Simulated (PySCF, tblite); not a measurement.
# C2H8OSi: deprotonation

Wanted: deprotonation for C2H8OSi (`CO[SiH2]C`).

Programs: tblite 0.8.0 and PySCF 2.14.0, with routines of our own; each step states its level. All values are computed. Atoms count from 0.

4 further runs of the same task are left out: 4 for a faulty analytic Hessian.

## 1. The starting structure

12 atoms, charge 0, multiplicity 1; geometry from: start built from the parent or by distance geometry.

## 2. Relaxing the molecule with GFN2-xTB

The job: settings as JSON, then the geometry in Å.

```
{"job": {"kind": "relax", "xc": "GFN2-xTB", "basis": "xTB"}, "charge": 0, "multiplicity": 1}
C      2.089000     0.506900    -0.307400
O      0.664000     0.760900    -0.358700
Si    -0.329400    -0.475600     0.159500
C     -2.133100     0.010000     0.034300
H      2.347800    -0.316700    -0.955300
H      2.569700     1.413800    -0.665100
H      2.417700     0.317000     0.707500
H      0.015000    -0.821300     1.556300
H     -0.075400    -1.666200    -0.688700
H     -2.425100     0.246000    -0.965500
H     -2.778600    -0.831700     0.378000
H     -2.359100     0.855400     0.685400
```

Command:

```bash
OMP_NUM_THREADS=1 python redox_run.py task.json out
```

The driver reads the jobs from task.json and runs them one after another.

The log of the run:

```text
step      E/eV     max force
  0    -386.09026    1.502
  1    -386.15837    0.773
  2    -386.17252    0.336
  3    -386.17971    0.290
  4    -386.18555    0.187
  5    -386.18880    0.168
  6    -386.19317    0.169
  7    -386.19732    0.199
  8    -386.20086    0.154
  9    -386.20350    0.139
 10    -386.20601    0.138
 11    -386.20944    0.224
 12    -386.21481    0.310
 13    -386.22239    0.310
 14    -386.23070    0.279
 15    -386.23764    0.228
 16    -386.24340    0.192
 17    -386.24719    0.160
 18    -386.24897    0.106
 19    -386.24998    0.075
 20    -386.25061    0.062
 21    -386.25103    0.053
 22    -386.25127    0.032
 23    -386.25140    0.025
 24    -386.25152    0.027
 25    -386.25164    0.030
 26    -386.25176    0.025
 27    -386.25184    0.021
 28    -386.25186    0.013
 29    -386.25188    0.011
 30    -386.25189    0.010
```

Relaxation path:

```csv
step,energy from step 0 (eV),largest force (eV/Å)
0,0.0000,1.5018
1,-0.0681,0.7726
2,-0.0823,0.3360
3,-0.0894,0.2899
4,-0.0953,0.1869
5,-0.0985,0.1685
6,-0.1029,0.1686
7,-0.1071,0.1987
8,-0.1106,0.1542
9,-0.1132,0.1387
10,-0.1157,0.1381
11,-0.1192,0.2239
12,-0.1245,0.3098
13,-0.1321,0.3096
14,-0.1404,0.2789
15,-0.1474,0.2276
16,-0.1531,0.1918
17,-0.1569,0.1599
18,-0.1587,0.1057
19,-0.1597,0.0753
20,-0.1603,0.0617
21,-0.1608,0.0534
22,-0.1610,0.0319
23,-0.1611,0.0253
24,-0.1613,0.0272
25,-0.1614,0.0300
26,-0.1615,0.0252
27,-0.1616,0.0213
28,-0.1616,0.0134
29,-0.1616,0.0110
30,-0.1616,0.0099
```

Close pairs (by a distance rule), those that changed most:

```csv
bond,before (Å),after (Å),change (Å)
C0–O1,1.448,1.393,-0.055
O1–Si2,1.669,1.624,-0.045
C3–H10,1.115,1.085,-0.030
C3–H9,1.068,1.086,+0.018
Si2–C3,1.872,1.888,+0.016
Si2–H8,1.484,1.470,-0.014
C0–H4,1.079,1.093,+0.013
Si2–H7,1.480,1.470,-0.010
```

The final coordinates are the input of the step that follows.

## 3. Vibrational analysis with GFN2-xTB

The job: settings as JSON, then the geometry in Å.

```
{"job": {"kind": "ir", "xc": "GFN2-xTB", "basis": "xTB"}, "charge": 0, "multiplicity": 1}
C      2.024607     0.572933    -0.329130
O      0.633320     0.546537    -0.265482
Si    -0.331232    -0.663382     0.226972
C     -2.063039     0.059580     0.023152
H      2.400081    -0.206379    -0.996833
H      2.327746     1.548755    -0.710578
H      2.464244     0.421785     0.659843
H     -0.045147    -1.026402     1.622214
H     -0.132388    -1.861710    -0.600696
H     -2.265078     0.337205    -1.006690
H     -2.804900    -0.674057     0.320917
H     -2.205821     0.943764     0.636644
```

The log of the run:

```text
mode    cm-1     km/mol
  1      80.5      0.36
  2     111.1      0.17
  3     112.2      3.57
  4     156.1      1.11
  5     274.8     10.84
  6     490.3     61.90
  7     609.4     46.26
  8     694.4    101.03
  9     757.3     90.91
 10     788.6     59.73
 11     826.3    208.12
 12     828.0    103.10
 13     869.9    258.40
 14    1134.1      1.59
 15    1137.7     78.57
 16    1159.8    161.12
 17    1375.9     11.78
 18    1419.3      0.02
 19    1483.7      4.68
 20    1487.5      0.97
 21    1490.6      1.47
 22    1492.6      0.01
 23    2177.2    471.62
 24    2217.2    168.31
 25    2945.9     43.14
 26    2959.9     46.69
 27    2990.4     28.05
 28    3043.9     35.05
 29    3045.9     19.77
 30    3055.9     31.33
ZPE 246.529  H(298)-E 267.627  G(298)-E 167.384 kJ/mol  S 336.22 J/(mol K)
```

Which atoms move in the most intense modes:

```csv
cm⁻¹,km/mol,atoms
694,101.0,"C3 21 %, H8 19 %, H7 19 %, H10 17 %"
757,90.9,"O1 30 %, H7 19 %, H8 18 %, Si2 14 %"
826,208.1,"H7 40 %, H8 39 %, Si2 12 %"
828,103.1,"H11 35 %, H9 35 %, C3 17 %"
870,258.4,"H10 30 %, Si2 19 %, C3 13 %"
1160,161.1,"O1 42 %, C0 26 %, H5 20 %"
2177,471.6,"H8 49 %, H7 47 %"
2217,168.3,"H7 50 %, H8 48 %"
```

## 4. Relaxing the molecule at PBE0-D3(BJ)/def2-SVP

Settings changed since step 3:

```diff
@@ -1,2 +1,2 @@
-{"job": {"kind": "ir", "xc": "GFN2-xTB", "basis": "xTB"}, "charge": 0, "multiplicity": 1}
+{"job": {"xc": "PBE0", "basis": "def2-SVP", "d3": "d3bj", "grid": 1, "kind": "geom"}, "charge": 0, "multiplicity": 1}
 C      2.024607     0.572933    -0.329130
```

The log of the run:

```text
step   0  E = -445.26225776  max force = 0.027321
step   1  E = -445.26561843  max force = 0.006301
step   2  E = -445.26597670  max force = 0.002051
step   3  E = -445.26600493  max force = 0.000426
step   4  E = -445.26600638  max force = 0.000105
optimisation converged
```

Run time: 14 s. Hardware: 1 thread of Arm Neoverse V1, shared host; peak memory 0.41 GiB.

Along the way:

```csv
step,energy from step 0 (eV),largest force component (eV/Å)
0,0.0000,1.4049
1,-0.0914,0.3240
2,-0.1012,0.1055
3,-0.1020,0.0219
4,-0.1020,0.0054
```

Close pairs (by a distance rule), those that changed most:

```csv
bond,before (Å),after (Å),change (Å)
O1–Si2,1.624,1.667,+0.044
Si2–H7,1.470,1.500,+0.030
Si2–H8,1.470,1.500,+0.030
Si2–C3,1.888,1.862,-0.026
C3–H10,1.085,1.101,+0.016
C3–H9,1.086,1.100,+0.015
C3–H11,1.086,1.100,+0.015
C0–H4,1.093,1.107,+0.014
```

The next job starts from the end point, and lists it.

```csv
at the end point,value
point group (found at 0.08 Å tolerance),Cs
"rotational constants (GHz, main isotopes)","17.033, 3.056, 2.766"
dipole moment (D),0.33
```

## 5. Single point (C2H8OSi): M06-2X/ma-def2-TZVP

Geometry: PBE0-D3(BJ)/def2-SVP.

The job: settings as JSON, then the geometry in Å.

```
{"job": {"kind": "sp", "xc": "M06-2X", "basis": "ma-def2-TZVP", "grid": 3}, "charge": 0, "multiplicity": 1}
C      2.031489     0.597580    -0.347193
O      0.635860     0.662643    -0.308363
Si    -0.339349    -0.589884     0.201950
C     -2.103938    -0.012336     0.061350
H      2.394061    -0.206314    -1.015546
H      2.423078     1.553554    -0.727776
H      2.469704     0.427580     0.654517
H     -0.000093    -0.954613     1.616967
H     -0.096288    -1.801684    -0.648312
H     -2.341197     0.254391    -0.979551
H     -2.798374    -0.804051     0.382682
H     -2.272994     0.873602     0.691692
```

The log of the run:

```text
coarse grid: 41728 points
cycle   1  E = -445.6861258587  dE =  2.150e-01  |g| = 6.020e-01  |ddm| = 2.238e+00
cycle   2  E = -445.6525648880  dE =  3.356e-02  |g| = 7.642e-01  |ddm| = 7.456e-01
cycle   3  E = -445.7546705935  dE = -1.021e-01  |g| = 5.727e-02  |ddm| = 4.199e-01
cycle   4  E = -445.7551594594  dE = -4.889e-04  |g| = 2.713e-02  |ddm| = 4.742e-02
cycle   5  E = -445.7553315034  dE = -1.720e-04  |g| = 4.192e-03  |ddm| = 1.965e-02
cycle   6  E = -445.7553356575  dE = -4.154e-06  |g| = 6.465e-04  |ddm| = 3.415e-03
final grid: 139968 points
cycle   7  E = -445.7559564077  dE = -9.789e-06  |g| = 1.377e-03  |ddm| = 1.467e-02
cycle   8  E = -445.7559567042  dE = -2.965e-07  |g| = 7.160e-04  |ddm| = 1.912e-03
cycle   9  E = -445.7559567949  dE = -9.071e-08  |g| = 1.935e-04  |ddm| = 5.138e-04
cycle  10  E = -445.7559568051  dE = -1.020e-08  |g| = 6.397e-05  |ddm| = 1.896e-04
cycle  11  E = -445.7559568063  dE = -1.169e-09  |g| = 1.513e-05  |ddm| = 7.093e-05
converged SCF energy = -445.7559568063
```

Wall time 15 s (1 thread of Arm Neoverse V1, shared host); peak memory 0.63 GiB.

## 6. Relaxing the molecule with GFN2-xTB

This step treats C₂H₇OSi−, `[CH2-][SiH2]OC`.

The job: settings as JSON, then the geometry in Å.

```
{"job": {"kind": "relax", "xc": "GFN2-xTB", "basis": "xTB"}, "charge": -1, "multiplicity": 1}
C      2.047700     0.591500    -0.352500
O      0.625100     0.671300    -0.331400
Si    -0.321900    -0.597500     0.205100
C     -2.106400     0.002300     0.040700
H      2.390800    -0.210200    -1.004200
H      2.412100     1.551800    -0.736600
H      2.470100     0.433400     0.643500
H      0.011400    -0.945600     1.622000
H     -0.087300    -1.808500    -0.649500
H     -2.807700    -0.806700     0.388000
H     -2.279900     0.869600     0.684800
```

The log of the run:

```text
step      E/eV     max force
  0    -375.14382    3.243
  1    -375.34458    1.234
  2    -375.39202    0.801
  3    -375.42134    0.716
  4    -375.47311    0.549
  5    -375.50038    0.533
  6    -375.53257    0.525
  7    -375.54994    0.522
  8    -375.56993    0.526
  9    -375.58447    0.468
 10    -375.59676    0.274
 11    -375.60294    0.187
 12    -375.60641    0.175
 13    -375.61057    0.174
 14    -375.61337    0.151
 15    -375.61480    0.097
 16    -375.61588    0.113
 17    -375.61685    0.130
 18    -375.61772    0.098
 19    -375.61837    0.064
 20    -375.61881    0.052
 21    -375.61917    0.052
 22    -375.61947    0.051
 23    -375.61967    0.048
 24    -375.61984    0.049
 25    -375.62004    0.049
 26    -375.62025    0.044
 27    -375.62046    0.039
 28    -375.62068    0.042
 29    -375.62093    0.046
 30    -375.62116    0.041
 31    -375.62133    0.040
 32    -375.62144    0.040
 33    -375.62152    0.037
 34    -375.62160    0.030
 35    -375.62165    0.020
 36    -375.62168    0.017
 37    -375.62171    0.014
 38    -375.62174    0.015
 39    -375.62176    0.015
 40    -375.62179    0.014
 41    -375.62181    0.014
 42    -375.62184    0.017
 43    -375.62188    0.023
 44    -375.62193    0.021
 45    -375.62197    0.014
 46    -375.62199    0.012
 47    -375.62201    0.016
 48    -375.62204    0.018
 49    -375.62207    0.016
 50    -375.62210    0.014
 51    -375.62212    0.014
 52    -375.62215    0.018
 53    -375.62219    0.022
 54    -375.62223    0.021
 55    -375.62228    0.017
 56    -375.62232    0.018
 57    -375.62236    0.025
 58    -375.62243    0.031
 59    -375.62253    0.029
 60    -375.62262    0.021
 61    -375.62267    0.015
 62    -375.62269    0.011
 63    -375.62270    0.009
```

Along the way: (not every step is listed)

```csv
step,energy from step 0 (eV),largest force (eV/Å)
0,0.0000,3.2426
1,-0.2008,1.2342
2,-0.2482,0.8008
3,-0.2775,0.7157
4,-0.3293,0.5488
5,-0.3566,0.5330
6,-0.3888,0.5252
7,-0.4061,0.5223
8,-0.4261,0.5258
13,-0.4667,0.1736
18,-0.4739,0.0984
23,-0.4758,0.0476
28,-0.4769,0.0415
33,-0.4777,0.0370
38,-0.4779,0.0146
43,-0.4781,0.0233
48,-0.4782,0.0181
53,-0.4784,0.0223
58,-0.4786,0.0314
59,-0.4787,0.0292
60,-0.4788,0.0209
61,-0.4789,0.0147
62,-0.4789,0.0110
63,-0.4789,0.0091
```

Distances of close pairs at the start and the end, largest changes first:

```csv
bond,before (Å),after (Å),change (Å)
Si2–C3,1.890,1.796,-0.094
C0–O1,1.425,1.359,-0.066
Si2–H7,1.497,1.548,+0.051
C3–H9,1.126,1.101,-0.025
O1–Si2,1.672,1.694,+0.022
C0–H4,1.089,1.104,+0.015
Si2–H8,1.501,1.512,+0.011
C0–H6,1.093,1.104,+0.011
```

The end geometry stands in the next job.

## 7. Infrared spectrum with GFN2-xTB

The job: settings as JSON, then the geometry in Å.

```
{"job": {"kind": "ir", "xc": "GFN2-xTB", "basis": "xTB"}, "charge": -1, "multiplicity": 1}
C      1.937827     0.567447    -0.326044
O      0.595125     0.738777    -0.201933
Si    -0.379821    -0.550199     0.305722
C     -2.070897    -0.017410     0.020271
H      2.191224    -0.245468    -1.028212
H      2.396175     1.493734    -0.704215
H      2.419792     0.321605     0.636357
H      0.411464    -0.990325     1.561420
H      0.009811    -1.712043    -0.579149
H     -2.802151    -0.781830     0.324489
H     -2.354544     0.927130     0.501334
```

The log of the run:

```text
mode    cm-1     km/mol
  1      70.8      0.64
  2     122.4      0.16
  3     188.0      0.58
  4     279.3      2.26
  5     313.7     13.97
  6     536.2    137.39
  7     615.1    150.27
  8     637.4    137.27
  9     712.5     61.79
 10     777.3    196.53
 11     918.6     90.93
 12     937.3    234.60
 13    1005.3    367.73
 14    1137.7    184.52
 15    1161.6      9.54
 16    1178.7     17.04
 17    1439.4     29.11
 18    1484.0    760.89
 19    1503.9     18.01
 20    1517.7     84.35
 21    1528.2      1.61
 22    1781.1    568.94
 23    2781.7    146.18
 24    2812.6    122.22
 25    2819.4    374.47
 26    2852.1    238.86
 27    2868.7    138.15
ZPE 203.250  H(298)-E 223.190  G(298)-E 126.129 kJ/mol  S 325.54 J/(mol K)
```

Which atoms move in the most intense modes:

```csv
cm⁻¹,km/mol,atoms
777,196.5,"H7 61 %, H8 18 %, H9 10 %"
937,234.6,"H7 42 %, H8 39 %"
1005,367.7,"C3 37 %, Si2 36 %"
1138,184.5,"O1 47 %, C0 47 %"
1484,760.9,H7 80 %
1781,568.9,H8 90 %
2819,374.5,H9 78 %
2852,238.9,H10 88 %
```

## 8. Geometry optimisation at PBE0-D3(BJ)/def2-SVP

This step treats C₂H₇OSi−, `[CH2-][SiH2]OC`.

Settings changed since step 7:

```diff
@@ -1,2 +1,2 @@
-{"job": {"kind": "ir", "xc": "GFN2-xTB", "basis": "xTB"}, "charge": -1, "multiplicity": 1}
+{"job": {"xc": "PBE0", "basis": "def2-SVP", "d3": "d3bj", "grid": 1, "kind": "geom"}, "charge": -1, "multiplicity": 1}
 C      1.937827     0.567447    -0.326044
```

The log of the run:

```text
step   0  E = -444.61288920  max force = 0.020803
step   1  E = -444.61699852  max force = 0.006197
step   2  E = -444.61926508  max force = 0.007887
step   3  E = -444.62007489  max force = 0.007819
step   4  E = -444.62150573  max force = 0.003489
step   5  E = -444.62215982  max force = 0.003107
step   6  E = -444.62322815  max force = 0.008767
step   7  E = -444.62405927  max force = 0.003800
step   8  E = -444.62494702  max force = 0.005201
step   9  E = -444.62526914  max force = 0.003712
step  10  E = -444.62537691  max force = 0.000638
step  11  E = -444.62540653  max force = 0.000332
step  12  E = -444.62543775  max force = 0.000578
step  13  E = -444.62544180  max force = 0.000346
optimisation converged
```

Run time: 36 s. Hardware: 1 thread of Arm Neoverse V1, shared host; peak memory 0.4 GiB.

Step by step:

```csv
step,energy from step 0 (eV),largest force component (eV/Å)
0,0.0000,1.0697
1,-0.1118,0.3187
2,-0.1735,0.4056
3,-0.1955,0.4021
4,-0.2345,0.1794
5,-0.2523,0.1598
6,-0.2813,0.4508
7,-0.3040,0.1954
8,-0.3281,0.2674
9,-0.3369,0.1909
10,-0.3398,0.0328
11,-0.3406,0.0171
12,-0.3415,0.0297
13,-0.3416,0.0178
```

Close pairs (by a distance rule), those that changed most:

```csv
bond,before (Å),after (Å),change (Å)
O1–Si2,1.694,1.757,+0.063
Si2–C3,1.796,1.750,-0.045
Si2–H7,1.548,1.529,-0.019
Si2–H8,1.512,1.529,+0.018
C0–H4,1.104,1.117,+0.013
C0–O1,1.359,1.372,+0.013
C0–H6,1.104,1.117,+0.012
C0–H5,1.101,1.110,+0.010
```

The end geometry stands in the next job.

```csv
at the end point,value
point group (found at 0.08 Å tolerance),Cs
"rotational constants (GHz, main isotopes)","21.975, 2.955, 2.785"
```

(Continued in part 2 of 3.)
